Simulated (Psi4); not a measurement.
**InN2H5 (SMILES [NH2][InH][NH2]): MP2/def2-SVP (core potential)**

What is the energy change on altering one bond length of InN2H5 at MP2/def2-SVP (core potential)? 

Program for the calculation: Psi4 1.11.

13 further runs of the same task are left out: 12 that didn't finish, 1 set aside as unsound or not needed. Runs told in other sessions of the task aren't counted.

## (1) The structure to begin with

InN2H5 has 8 atoms, charge 0, and is taken as a singlet. As SMILES, `[NH2][InH][NH2]`. The shape is that of a PBE0-D4/def2-TZVP optimisation.

Bond lengths: N1–In2 2.018 Å, In2–N3 2.018 Å, N1–H4 1.008 Å, N1–H5 1.008 Å, In2–H6 1.703 Å, N3–H7 1.008 Å, N3–H8 1.008 Å. Angles: N1–In2–N3 112.7°, N1–In2–H6 123.6°, N3–In2–H6 123.6°, In2–N1–H4 119.3°, In2–N1–H5 119.7°, In2–N3–H7 119.7°, In2–N3–H8 119.3°, H4–N1–H5 109.6°, H7–N3–H8 109.6°.

## (2) A single-point energy at MP2/def2-SVP (core potential)

run.py reads:

```python
import psi4

psi4.set_memory('2200 MB')
psi4.set_num_threads(1)
psi4.set_output_file('output.dat', False)

geom = psi4.geometry("""
0 1
N
In 1 2.018184
N 2 2.018141 1 112.72333
H 1 1.008426 2 119.28814 3 18.76805
H 1 1.008014 4 109.60232 2 -143.33452
H 2 1.70331 3 123.63027 1 -179.99422
H 3 1.007953 2 119.67322 6 -21.56562
H 3 1.008405 7 109.61074 2 143.2183
symmetry c1
""")

psi4.set_options({
    'basis': 'def2-SVP',
    'puream': True,
    'e_convergence': 1e-09,
    'd_convergence': 1e-08,
    'scf_type': 'pk',
    'num_frozen_docc': 6,
    'mp2_type': 'conv',
})

E = psi4.energy("mp2")
print(f'mp2 energy: {E:.10f} Eh')
for k, v in sorted(psi4.core.scalar_variables().items()):
    print(f'{k:45s} {v:18.10f}')
```

Started as:

```bash
$ python run.py
```

output.dat:

```text
[...]
    !!!  WARNING: ECP capability is in beta. Please check occupations closely.  !!!
[...]
  Running in c1 symmetry.
[...]
  Nuclear repulsion =  130.554370188351839
[...]
  Multiplicity = 1
[...]
  Nalpha       = 20
  Nbeta        = 20
[...]
    Number of basis functions: 79
[...]
   @RHF iter   1:  -300.68596754742424   -1.68148e+00   8.78420e-03 DIIS/ADIIS
[...]
   @RHF iter  12:  -300.91597736705768   -3.41061e-12   3.07012e-09 DIIS
[...]
    Orbital Energies [Eh]
    ---------------------
    Doubly Occupied:
       1A    -15.513507     2A    -15.513484     3A     -5.368832
       4A     -3.630164     5A     -3.622818     6A     -3.622658
       7A     -1.086328     8A     -1.084774     9A     -1.015356
      10A     -1.014258    11A     -1.012433    12A     -0.998758
      13A     -0.985284    14A     -0.615305    15A     -0.608786
      16A     -0.570420    17A     -0.470381    18A     -0.432215
      19A     -0.382231    20A     -0.365295
[...]
  @RHF Final Energy:  -300.91597736705768
   => Energetics <=
    Nuclear Repulsion Energy =            130.5543701883518395
    One-Electron Energy =                -747.1141190691753309
    Two-Electron Energy =                 315.6437715137657847
    Total Energy =                       -300.9159773670576783
[...]
 Multipole Moments:
 ------------------------------------------------------------------------------------
     Multipole            Electronic (a.u.)      Nuclear  (a.u.)        Total (a.u.)
 ------------------------------------------------------------------------------------
 L = 1.  Multiply by 2.5417464519 to convert [e a0] to [Debye]
 Dipole X            :          0.0003820           -0.0008303           -0.0004483
 Dipole Y            :         15.7689067          -15.7686372            0.0002694
 Dipole Z            :         10.4918282          -10.4916658            0.0001624
 Magnitude           :                                                    0.0005477
[...]
	SCS-MP2 Total Energy (a.u.)        :  -301.35490236108416
	SOS-MP2 Total Energy (a.u.)        :  -301.31848222514844
	SCSN-MP2 Total Energy (a.u.)       :  -301.10827568479812
[...]
	SOS-PI-MP2 Total Energy (a.u.)     :  -301.38556636816361
[...]
	MP2 Total Energy (a.u.)            :  -301.36065848994042
[...]
```

On the terminal:

```text
mp2 energy: -301.3606584899 Eh
CURRENT CORRELATION ENERGY                         -0.4446811229
CURRENT ENERGY                                   -301.3606584899
CURRENT REFERENCE ENERGY                         -300.9159773671
DD SOLVATION ENERGY                                 0.0000000000
HF KINETIC ENERGY                                 184.7360100365
HF POTENTIAL ENERGY                              -485.6519874035
HF TOTAL ENERGY                                  -300.9159773671
HF VIRIAL RATIO                                     2.6288972427
MP2 CORRELATION ENERGY                             -0.4446811229
MP2 DOUBLES ENERGY                                 -0.4446811229
MP2 OPPOSITE-SPIN CORRELATION ENERGY               -0.3354207151
MP2 SAME-SPIN CORRELATION ENERGY                   -0.1092604078
MP2 SINGLES ENERGY                                  0.0000000000
MP2 TOTAL ENERGY                                 -301.3606584899
NUCLEAR REPULSION ENERGY                          130.5543701884
ONE-ELECTRON ENERGY                              -747.1141190692
PCM POLARIZATION ENERGY                             0.0000000000
PE ENERGY                                           0.0000000000
SCF ITERATION ENERGY                             -300.9159773671
SCF ITERATIONS                                     12.0000000000
SCF TOTAL ENERGY                                 -300.9159773671
SCS(N)-MP2 CORRELATION ENERGY                      -0.1922983177
SCS(N)-MP2 TOTAL ENERGY                          -301.1082756848
SCS-MP2 CORRELATION ENERGY                         -0.4389249940
SCS-MP2 TOTAL ENERGY                             -301.3549023611
SCS-MP2-VDW CORRELATION ENERGY                     -0.4839687192
SCS-MP2-VDW TOTAL ENERGY                         -301.3999460863
SOS-MP2 CORRELATION ENERGY                         -0.4025048581
SOS-MP2 TOTAL ENERGY                             -301.3184822251
SOS-PI-MP2 CORRELATION ENERGY                      -0.4695890011
SOS-PI-MP2 TOTAL ENERGY                          -301.3855663682
TWO-ELECTRON ENERGY                               315.6437715138
```

Wall time 5.1 s (1 thread of Intel Xeon Platinum 8488C (Sapphire Rapids), shared host); peak memory 0.35 GiB.

## (3) The distorted shape

calc.dat reads:

```
memory 2200 MB

molecule geom {
  0 1
  N
  In 1 R2
  N 2 R3 1 A3
  H 1 R4 2 A4 3 D4
  H 1 R5 4 A5 2 D5
  H 2 R6 3 A6 1 D6
  H 3 R7 2 A7 6 D7
  H 3 R8 7 A8 2 D8

  R2 = 3.6327
  R3 = 2.018141
  A3 = 112.72333
  R4 = 1.008426
  A4 = 119.28813
  D4 = 18.76805
  R5 = 1.008014
  A5 = 109.60232
  D5 = -143.33451
  R6 = 1.70331
  A6 = 123.63027
  D6 = -179.99422
  R7 = 1.007953
  A7 = 119.67322
  D7 = -21.56562
  R8 = 1.008405
  A8 = 109.61074
  D8 = 143.2183
  symmetry c1
  no_reorient
  no_com
}

set {
  puream true
  e_convergence 1e-09
  d_convergence 1e-08
  scf_type pk
  num_frozen_docc 6
  mp2_type conv
}

e = energy('mp2/def2-SVP')
print_variables()
```

Started as:

```bash
$ psi4 -n 1 calc.dat calc.out
```

calc.out:

```text
[...]
    !!!  WARNING: ECP capability is in beta. Please check occupations closely.  !!!
[...]
  Running in c1 symmetry.
[...]
  Nuclear repulsion =  106.441101496986377
[...]
  Multiplicity = 1
[...]
  Nalpha       = 20
  Nbeta        = 20
[...]
    Number of basis functions: 79
[...]
   @RHF iter   1:  -300.41491759325834   -1.81121e+00   9.62217e-03 ADIIS/DIIS
[...]
   @RHF iter  15:  -300.74328453831055   -1.51772e-11   9.39867e-09 DIIS
[...]
    Orbital Energies [Eh]
    ---------------------
    Doubly Occupied:
       1A    -15.558324     2A    -15.477715     3A     -5.439669
       4A     -3.699654     5A     -3.694950     6A     -3.691282
       7A     -1.133814     8A     -1.084581     9A     -1.082887
      10A     -1.078981    11A     -1.077936    12A     -1.048785
      13A     -0.985239    14A     -0.650359    15A     -0.585692
      16A     -0.549702    17A     -0.484554    18A     -0.412434
      19A     -0.365112    20A     -0.247280
[...]
  @RHF Final Energy:  -300.74328453831055
   => Energetics <=
    Nuclear Repulsion Energy =            106.4411014969863771
    One-Electron Energy =                -697.6708711078400711
    Two-Electron Energy =                 290.4864850725431893
    Total Energy =                       -300.7432845383105473
[...]
 Multipole Moments:
 ------------------------------------------------------------------------------------
     Multipole            Electronic (a.u.)      Nuclear  (a.u.)        Total (a.u.)
 ------------------------------------------------------------------------------------
 L = 1.  Multiply by 2.5417464519 to convert [e a0] to [Debye]
 Dipole X            :          0.0834779           -0.0008306            0.0826474
 Dipole Y            :         15.6518100          -15.7686375           -0.1168275
 Dipole Z            :         26.6408650          -24.7371402            1.9037247
 Magnitude           :                                                    1.9090959
[...]
	SCS-MP2 Total Energy (a.u.)        :  -301.21126139186271
	SOS-MP2 Total Energy (a.u.)        :  -301.21071431545607
	SCSN-MP2 Total Energy (a.u.)       :  -300.93602150353189
[...]
	SOS-PI-MP2 Total Energy (a.u.)     :  -301.24667045215961
[...]
	MP2 Total Energy (a.u.)            :  -301.21235554467586
[...]
```

It took 6.6 s on 1 thread of Intel Xeon Platinum 8488C (Sapphire Rapids), shared host; peak memory 0.36 GiB.

## (4) Outcome

At MP2/def2-SVP (core potential), 6 core orbitals frozen:

| quantity | value |
| --- | --- |
| first shape: total energy | -301.36066 Eh |
| first shape: HOMO energy (Hartree–Fock orbitals) | -9.94 eV |
| first shape: LUMO energy (Hartree–Fock orbitals) | 2.17 eV |
| first shape: HOMO–LUMO gap (Hartree–Fock orbitals) | 12.11 eV |
| first shape: correlation energy (6 core orbitals frozen) | -444.7 mEh |
| distorted shape: total energy | -301.21236 Eh |
| distorted shape: HOMO energy (Hartree–Fock orbitals) | -6.73 eV |
| distorted shape: LUMO energy (Hartree–Fock orbitals) | -0.23 eV |
| distorted shape: HOMO–LUMO gap (Hartree–Fock orbitals) | 6.50 eV |
| distorted shape: correlation energy (6 core orbitals frozen) | -469.1 mEh |
| energy change with the N1–In2 bond stretched from 2.018 to 3.633 Å | 4.036 eV |

**Reading.** With the N1–In2 bond stretched from 2.018 to 3.633 Å the energy rises by 4.04 eV (93 kcal/mol). The first shape isn't relaxed at this level, so the change isn't measured from a minimum. A restricted reference can't describe the breaking bond well at this length. 
